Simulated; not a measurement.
# C12H20O4Sn: relaxing the atoms, part 2 of 2

Aim: for C12H20O4Sn, 2 runs in a chain (relaxing the atoms).

DFT PBE+D3(BJ), Gaussian basis def2-SVP, and further levels as typed in the inputs. Earlier steps stand in the parts before.

## Step 3: Relaxing the atoms: LDA, Gaussian basis def2-TZVP

It takes the final geometry of step 2.

input.yaml reads:

```yaml
relax:
  f_tol: 0.001
  max_steps: 200
crystal:
  periodic: [false, false, false]
  atoms:
    - { symbol: Sn, position_ang: [7.0e-07, 2.96e-06, -6.67e-06] }
    - { symbol: O, position_ang: [1.66242423, 1.50422474, -0.1301483] }
    - { symbol: O, position_ang: [1.64287268, -1.52582622, -0.12676134] }
    - { symbol: C, position_ang: [2.90898394, 1.25582021, 0.02823358] }
    - { symbol: C, position_ang: [2.89255266, -1.29316681, 0.03098246] }
    - { symbol: C, position_ang: [3.51216425, -0.0224894, 0.14534822] }
    - { symbol: H, position_ang: [4.60207301, -0.02936359, 0.27997953] }
    - { symbol: C, position_ang: [3.7964814, 2.4821333, 0.07456609] }
    - { symbol: H, position_ang: [3.66768321, 3.05694947, -0.86543796] }
    - { symbol: H, position_ang: [3.45601103, 3.14510022, 0.89608115] }
    - { symbol: H, position_ang: [4.86636584, 2.24231524, 0.21337124] }
    - { symbol: C, position_ang: [3.76415419, -2.53071276, 0.07965738] }
    - { symbol: H, position_ang: [3.62729657, -3.10596833, -0.85893929] }
    - { symbol: H, position_ang: [4.83715483, -2.30443715, 0.21725799] }
    - { symbol: H, position_ang: [3.41567693, -3.1873367, 0.90291568] }
    - { symbol: C, position_ang: [0.18123575, 0.00108747, 2.1412617] }
    - { symbol: H, position_ang: [-0.31518274, 0.9111456, 2.52529225] }
    - { symbol: H, position_ang: [-0.32557416, -0.90248848, 2.52701069] }
    - { symbol: H, position_ang: [1.25102658, -0.00474225, 2.41958113] }
    - { symbol: O, position_ang: [-1.66241946, -1.50422223, 0.13013323] }
    - { symbol: O, position_ang: [-1.64287377, 1.52583053, 0.12675179] }
    - { symbol: C, position_ang: [-2.90897902, -1.25582035, -0.02825402] }
    - { symbol: C, position_ang: [-2.89255676, 1.29316753, -0.03096204] }
    - { symbol: C, position_ang: [-3.51216495, 0.02248944, -0.14534112] }
    - { symbol: H, position_ang: [-4.60207501, 0.02936188, -0.27996206] }
    - { symbol: C, position_ang: [-3.79647615, -2.48213473, -0.07456896] }
    - { symbol: H, position_ang: [-3.66766419, -3.05694896, 0.86543459] }
    - { symbol: H, position_ang: [-3.45601619, -3.1451028, -0.89608745] }
    - { symbol: H, position_ang: [-4.86636288, -2.24231861, -0.21335996] }
    - { symbol: C, position_ang: [-3.76416024, 2.53071203, -0.079642] }
    - { symbol: H, position_ang: [-3.62730265, 3.10597018, 0.85895307] }
    - { symbol: H, position_ang: [-4.8371607, 2.30443419, -0.21724038] }
    - { symbol: H, position_ang: [-3.41568529, 3.1873347, -0.90290239] }
    - { symbol: C, position_ang: [-0.18123521, -0.00108637, -2.1412747] }
    - { symbol: H, position_ang: [0.31516653, -0.91115483, -2.52530242] }
    - { symbol: H, position_ang: [0.325591, 0.902479, -2.52702675] }
    - { symbol: H, position_ang: [-1.25102594, 0.00476189, -2.41959393] }
basis:
  gaussian: { orbitals: def2-TZVP }
hamiltonian:
  xc: lda
```

Command:

```sh
$ dft run input.yaml --threads 8 --pin off --max-ram 20480MiB --backend cpu --events-out ev --progress --plain --runs-dir out
```

The program printed:

```text
Warning: RAYON_NUM_THREADS=8 ignored (pool sized by the plan → 8); use --threads N
The last accepted step is kept in <dir> (removed where the run ends without a failure and the disk answers)
Engine: dft, x86_64-unknown-linux-gnu
Functional definition: SPW92
  exchange = slater_x
  correlation = pw_c
4032 factors; their error is unknown
mean field evaluation 1: about -26559.1073 eV, gradient 1.6e2 eV
mean field evaluation 2: about -26485.2527 eV, gradient 2.3e2 eV
mean field evaluation 4: about -26611.2157 eV, gradient 4.0e1 eV
mean field evaluation 8: about -26614.3057 eV, gradient 5.6e-1 eV
mean field evaluation 16: about -26614.2033 eV, gradient 5.4e-2 eV
mean field -26614.20329913 eV, -978.0539314883 hartree, gradient 1.1e-5 eV, S^2 0.000000; 0 other end points of the search recorded, 0 dependent functions left out
the calculation of the forces begins
reference -26614.20337795 eV, -978.0539343847 hartree; 73, 73 occupied and 593, 593 virtual orbitals, 4032 factors
relax step   1: F+E_penalty+E_count = -26614.20329913 eV  Δ(F+E_penalty+E_count) = +0.000e0 eV  max|allowed force component| = 5.332e-1 eV/Å  Δτ_max = 0.0000 Å  (42 SCF iters, accepted)
these checks for a lower state are left out or cut short: starts, cluster_reference, orbital_swaps, neighbouring_geometries, increment
4032 factors; their error is unknown
mean field evaluation 32: about -26614.3886 eV, gradient 1.1e-3 eV
mean field -26614.38855759 eV, -978.0607396111 hartree, gradient 2.3e-5 eV, S^2 0.000000; 0 other end points of the search recorded, 0 dependent functions left out
the calculation of the forces begins
reference -26614.38863500 eV, -978.0607424556 hartree; 73, 73 occupied and 593, 593 virtual orbitals, 4032 factors
relax step   2: F+E_penalty+E_count = -26614.38855759 eV  Δ(F+E_penalty+E_count) = -1.853e-1 eV  max|allowed force component| = 2.317e-1 eV/Å  Δτ_max = 0.0964 Å  (36 SCF iters, accepted)
these checks for a lower state are left out or cut short: starts, cluster_reference, orbital_swaps, neighbouring_geometries, increment
4032 factors; their error is unknown
mean field -26614.40735198 eV, -978.0614302922 hartree, gradient 1.9e-5 eV, S^2 0.000000; 0 other end points of the search recorded, 0 dependent functions left out
the calculation of the forces begins
reference -26614.40742927 eV, -978.0614331323 hartree; 73, 73 occupied and 593, 593 virtual orbitals, 4032 factors
relax step   3: F+E_penalty+E_count = -26614.40735198 eV  Δ(F+E_penalty+E_count) = -1.879e-2 eV  max|allowed force component| = 7.231e-2 eV/Å  Δτ_max = 0.0372 Å  (38 SCF iters, accepted)
[... from here on, the SCF cycles and remarks between the steps are left out ...]
relax step   4: F+E_penalty+E_count = -26614.40933555 eV  Δ(F+E_penalty+E_count) = -1.984e-3 eV  max|allowed force component| = 3.967e-2 eV/Å  Δτ_max = 0.0154 Å  (37 SCF iters, accepted)
relax step   5: F+E_penalty+E_count = -26614.41142828 eV  Δ(F+E_penalty+E_count) = -2.093e-3 eV  max|allowed force component| = 5.094e-2 eV/Å  Δτ_max = 0.0418 Å  (36 SCF iters, accepted)
relax step   6: F+E_penalty+E_count = -26614.41357440 eV  Δ(F+E_penalty+E_count) = -2.146e-3 eV  max|allowed force component| = 9.518e-2 eV/Å  Δτ_max = 0.0690 Å  (35 SCF iters, accepted)
relax step   7: F+E_penalty+E_count = -26614.41433100 eV  Δ(F+E_penalty+E_count) = -7.566e-4 eV  max|allowed force component| = 4.576e-2 eV/Å  Δτ_max = 0.0048 Å  (38 SCF iters, accepted)
relax step   8: F+E_penalty+E_count = -26614.41464473 eV  Δ(F+E_penalty+E_count) = -3.137e-4 eV  max|allowed force component| = 1.162e-2 eV/Å  Δτ_max = 0.0098 Å  (38 SCF iters, accepted)
relax step   9: F+E_penalty+E_count = -26614.41467728 eV  Δ(F+E_penalty+E_count) = -3.256e-5 eV  max|allowed force component| = 7.375e-3 eV/Å  Δτ_max = 0.0053 Å  (38 SCF iters, accepted)
relax step  10: F+E_penalty+E_count = -26614.41468205 eV  Δ(F+E_penalty+E_count) = -4.771e-6 eV  max|allowed force component| = 6.044e-3 eV/Å  Δτ_max = 0.0033 Å  (38 SCF iters, accepted)
relax step  11: F+E_penalty+E_count = -26614.41469162 eV  Δ(F+E_penalty+E_count) = -9.562e-6 eV  max|allowed force component| = 1.454e-3 eV/Å  Δτ_max = 0.0025 Å  (38 SCF iters, accepted)
relax step  12: F+E_penalty+E_count = -26614.41469324 eV  Δ(F+E_penalty+E_count) = -1.628e-6 eV  max|allowed force component| = 1.130e-3 eV/Å  Δτ_max = 0.0006 Å  (38 SCF iters, accepted)
relax step  13: F+E_penalty+E_count = -26614.41469485 eV  Δ(F+E_penalty+E_count) = -1.603e-6 eV  max|allowed force component| = 1.036e-3 eV/Å  Δτ_max = 0.0008 Å  (39 SCF iters, accepted)
relax step  14: F+E_penalty+E_count = -26614.41469908 eV  Δ(F+E_penalty+E_count) = -4.235e-6 eV  max|allowed force component| = 2.674e-3 eV/Å  Δτ_max = 0.0031 Å  (38 SCF iters, accepted)
relax step  15: F+E_penalty+E_count = -26614.41470185 eV  Δ(F+E_penalty+E_count) = -2.766e-6 eV  max|allowed force component| = 3.337e-3 eV/Å  Δτ_max = 0.0024 Å  (38 SCF iters, accepted)
relax step  16: F+E_penalty+E_count = -26614.41470551 eV  Δ(F+E_penalty+E_count) = -3.665e-6 eV  max|allowed force component| = 3.747e-3 eV/Å  Δτ_max = 0.0047 Å  (38 SCF iters, accepted)
relax step  17: F+E_penalty+E_count = -26614.41470702 eV  Δ(F+E_penalty+E_count) = -1.508e-6 eV  max|allowed force component| = 4.173e-3 eV/Å  Δτ_max = 0.0021 Å  (38 SCF iters, accepted)
relax step  18: F+E_penalty+E_count = -26614.41470838 eV  Δ(F+E_penalty+E_count) = -1.361e-6 eV  max|allowed force component| = 2.148e-3 eV/Å  Δτ_max = 0.0008 Å  (38 SCF iters, accepted)
these checks for a lower state are left out or cut short: starts, cluster_reference, orbital_swaps, neighbouring_geometries, increment
4032 factors; their error is unknown
mean field -26614.41470881 eV, -978.0617006507 hartree, gradient 1.9e-5 eV, S^2 0.000000; 0 other end points of the search recorded, 0 dependent functions left out
the calculation of the forces begins
reference -26614.41478585 eV, -978.0617034818 hartree; 73, 73 occupied and 593, 593 virtual orbitals, 4032 factors
relax step  19: F+E_penalty+E_count = -26614.41470881 eV  Δ(F+E_penalty+E_count) = -4.325e-7 eV  max|allowed force component| = 9.130e-4 eV/Å  Δτ_max = 0.0004 Å  (38 SCF iters, accepted)
4032 factors; their error is unknown
mean field evaluation 160: about -26614.4147 eV, gradient 1.7e-5 eV
mean field -26614.41470881 eV, -978.0617006507 hartree, gradient 1.8e-5 eV, S^2 0.000000; 1 other end points of the search recorded, 0 dependent functions left out
the calculation of the forces begins
reference -26614.41478585 eV, -978.0617034818 hartree; 73, 73 occupied and 593, 593 virtual orbitals, 4032 factors
Total energy: -26614.41478585 eV, -978.0617034818 hartree
Atom 0 at    -0.000000    -0.000010     0.000002 Å, force    -0.000000     0.000017     0.000001 eV/Å
Atom 1 at     1.605410     1.473210    -0.220005 Å, force     0.000074    -0.000086     0.000182 eV/Å
Atom 2 at     1.586322    -1.494206    -0.216987 Å, force     0.000158     0.000102    -0.000005 eV/Å
Atom 3 at     2.828778     1.237824     0.021411 Å, force    -0.000714    -0.000095    -0.000443 eV/Å
Atom 4 at     2.812623    -1.274085     0.023957 Å, force    -0.000913     0.000061     0.000212 eV/Å
Atom 5 at     3.412978    -0.021765     0.196255 Å, force     0.000449     0.000023     0.000259 eV/Å
Atom 6 at     4.485831    -0.028456     0.403196 Å, force     0.000099     0.000005     0.000064 eV/Å
Atom 7 at     3.700096     2.442995     0.094589 Å, force     0.000380     0.000693    -0.000117 eV/Å
Atom 8 at     3.636055     2.991499    -0.859963 Å, force     0.000106    -0.000157     0.000328 eV/Å
Atom 9 at     3.312079     3.122271     0.871684 Å, force    -0.000003    -0.000212    -0.000156 eV/Å
Atom 10 at     4.750323     2.199576     0.306621 Å, force    -0.000176    -0.000047    -0.000069 eV/Å
Atom 11 at     3.668348    -2.490220     0.099703 Å, force     0.000421    -0.000706    -0.000353 eV/Å
Atom 12 at     3.597275    -3.039848    -0.853704 Å, force     0.000135     0.000117     0.000338 eV/Å
Atom 13 at     4.721617    -2.259901     0.311283 Å, force    -0.000190     0.000045    -0.000086 eV/Å
Atom 14 at     3.271595    -3.162818     0.878196 Å, force    -0.000015     0.000264    -0.000173 eV/Å
Atom 15 at     0.316533     0.000044     2.078233 Å, force    -0.000261     0.000018     0.000087 eV/Å
Atom 16 at    -0.146762     0.904418     2.496526 Å, force    -0.000003     0.000112    -0.000030 eV/Å
Atom 17 at    -0.158323    -0.897478     2.498316 Å, force     0.000001    -0.000122     0.000000 eV/Å
Atom 18 at     1.397581    -0.006689     2.281673 Å, force     0.000245    -0.000008     0.000072 eV/Å
Atom 19 at    -1.605424    -1.473215     0.220021 Å, force    -0.000123     0.000093    -0.000061 eV/Å
Atom 20 at    -1.586310     1.494200     0.216980 Å, force    -0.000110    -0.000095    -0.000117 eV/Å
Atom 21 at    -2.828795    -1.237819    -0.021371 Å, force     0.000833     0.000067     0.000049 eV/Å
Atom 22 at    -2.812606     1.274089    -0.023996 Å, force     0.000794    -0.000090     0.000182 eV/Å
Atom 23 at    -3.412978     0.021771    -0.196257 Å, force    -0.000449     0.000007    -0.000258 eV/Å
Atom 24 at    -4.485830     0.028470    -0.403201 Å, force    -0.000099    -0.000002    -0.000064 eV/Å
Atom 25 at    -3.700122    -2.442984    -0.094546 Å, force    -0.000405    -0.000683     0.000245 eV/Å
Atom 26 at    -3.636088    -2.991480     0.860010 Å, force    -0.000122     0.000130    -0.000325 eV/Å
Atom 27 at    -3.312107    -3.122270    -0.871635 Å, force     0.000016     0.000237     0.000158 eV/Å
Atom 28 at    -4.750346    -2.199559    -0.306584 Å, force     0.000177     0.000049     0.000075 eV/Å
Atom 29 at    -3.668323     2.490230    -0.099750 Å, force    -0.000395     0.000715     0.000225 eV/Å
Atom 30 at    -3.597248     3.039866     0.853652 Å, force    -0.000119    -0.000146    -0.000341 eV/Å
Atom 31 at    -4.721592     2.259917    -0.311333 Å, force     0.000189    -0.000043     0.000080 eV/Å
Atom 32 at    -3.271562     3.162819    -0.878248 Å, force     0.000002    -0.000240     0.000172 eV/Å
Atom 33 at    -0.316534    -0.000068    -2.078228 Å, force     0.000261    -0.000029    -0.000087 eV/Å
Atom 34 at     0.146760    -0.904445    -2.496517 Å, force     0.000001    -0.000115     0.000020 eV/Å
Atom 35 at     0.158325     0.897450    -2.498315 Å, force     0.000001     0.000121     0.000009 eV/Å
Atom 36 at    -1.397581     0.006668    -2.281669 Å, force    -0.000246     0.000002    -0.000073 eV/Å
Dipole moment:     0.000000     0.000003    -0.000002 e Å
```

Run time: 3.6 min. Hardware: 8 threads of Intel Xeon Platinum 8259CL at 2.50GHz (Skylake/Cascade Lake), shared host; peak memory 2.9 GiB.

Step by step:

| step | energy from step 1 (eV) | largest force component (eV/Å) |
| --- | --- | --- |
| 1 | 0.0000 | 0.5332 |
| 2 | -0.1853 | 0.2317 |
| 3 | -0.2041 | 0.0723 |
| 4 | -0.2060 | 0.0397 |
| 5 | -0.2081 | 0.0509 |
| 6 | -0.2103 | 0.0952 |
| 7 | -0.2110 | 0.0458 |
| 8 | -0.2113 | 0.0116 |
| 9 | -0.2114 | 0.0074 |
| 10 | -0.2114 | 0.0060 |
| 11 | -0.2114 | 0.0015 |
| 12 | -0.2114 | 0.0011 |
| 13 | -0.2114 | 0.0010 |
| 14 | -0.2114 | 0.0027 |
| 15 | -0.2114 | 0.0033 |
| 16 | -0.2114 | 0.0037 |
| 17 | -0.2114 | 0.0042 |
| 18 | -0.2114 | 0.0021 |
| 19 | -0.2114 | 0.0009 |

Step 1 is the start.

Before: Bond lengths (14 of 38 bonds, heavy atoms first): Sn1–O2 2.246 Å, Sn1–O3 2.246 Å, O2–C4 1.281 Å, O3–C5 1.281 Å, C4–C6 1.418 Å, C5–C6 1.418 Å, C4–C8 1.514 Å, C5–C12 1.514 Å, Sn1–C16 2.149 Å, Sn1–O20 2.246 Å, Sn1–O21 2.246 Å, O20–C22 1.281 Å, O21–C23 1.281 Å, C22–C24 1.418 Å. Angles (14 of 73 angles, heavy atoms first): Sn1–O2–C4 125.7°, O2–Sn1–O3 84.9°, O2–Sn1–C16 89.7°, O2–Sn1–O20 180.0°, O2–Sn1–O21 95.1°, O2–Sn1–C34 90.3°, O3–Sn1–C16 89.7°, O3–Sn1–O20 95.1°, O3–Sn1–O21 180.0°, O3–Sn1–C34 90.3°, C16–Sn1–O20 90.3°, C16–Sn1–O21 90.3°, C16–Sn1–C34 180.0°, O20–Sn1–O21 84.9°.

After: Bond lengths (14 of 38 bonds, heavy atoms first): Sn1–O2 2.190 Å, Sn1–O3 2.190 Å, O2–C4 1.269 Å, O3–C5 1.269 Å, C4–C6 1.399 Å, C5–C6 1.399 Å, C4–C8 1.489 Å, C5–C12 1.489 Å, Sn1–C16 2.102 Å, Sn1–O20 2.190 Å, Sn1–O21 2.190 Å, O20–C22 1.269 Å, O21–C23 1.269 Å, C22–C24 1.399 Å. Angles (14 of 73 angles, heavy atoms first): Sn1–O2–C4 124.3°, O2–Sn1–O3 85.3°, O2–Sn1–C16 89.4°, O2–Sn1–O20 180.0°, O2–Sn1–O21 94.7°, O2–Sn1–C34 90.6°, O3–Sn1–C16 89.4°, O3–Sn1–O20 94.7°, O3–Sn1–O21 180.0°, O3–Sn1–C34 90.6°, C16–Sn1–O20 90.6°, C16–Sn1–O21 90.6°, C16–Sn1–C34 180.0°, O20–Sn1–O21 85.3°.

## Step 4: The runs side by side

The summary covers parts 1 to 2.

```
step                                level  energy (eV)  charge  2S+1 typed  ⟨S²⟩  dipole (D)     time
   2  PBE+D3(BJ), Gaussian basis def2-SVP   -26752.054       0           1  0.00        0.00  3.2 min
   3        LDA, Gaussian basis def2-TZVP   -26614.415       0           1  0.00        0.00  3.6 min
```

Totals of different systems or levels have different zeros; only balanced differences at one level mean anything.

In words: The rows set the runs side by side; convergence of the settings was not tested in this session.
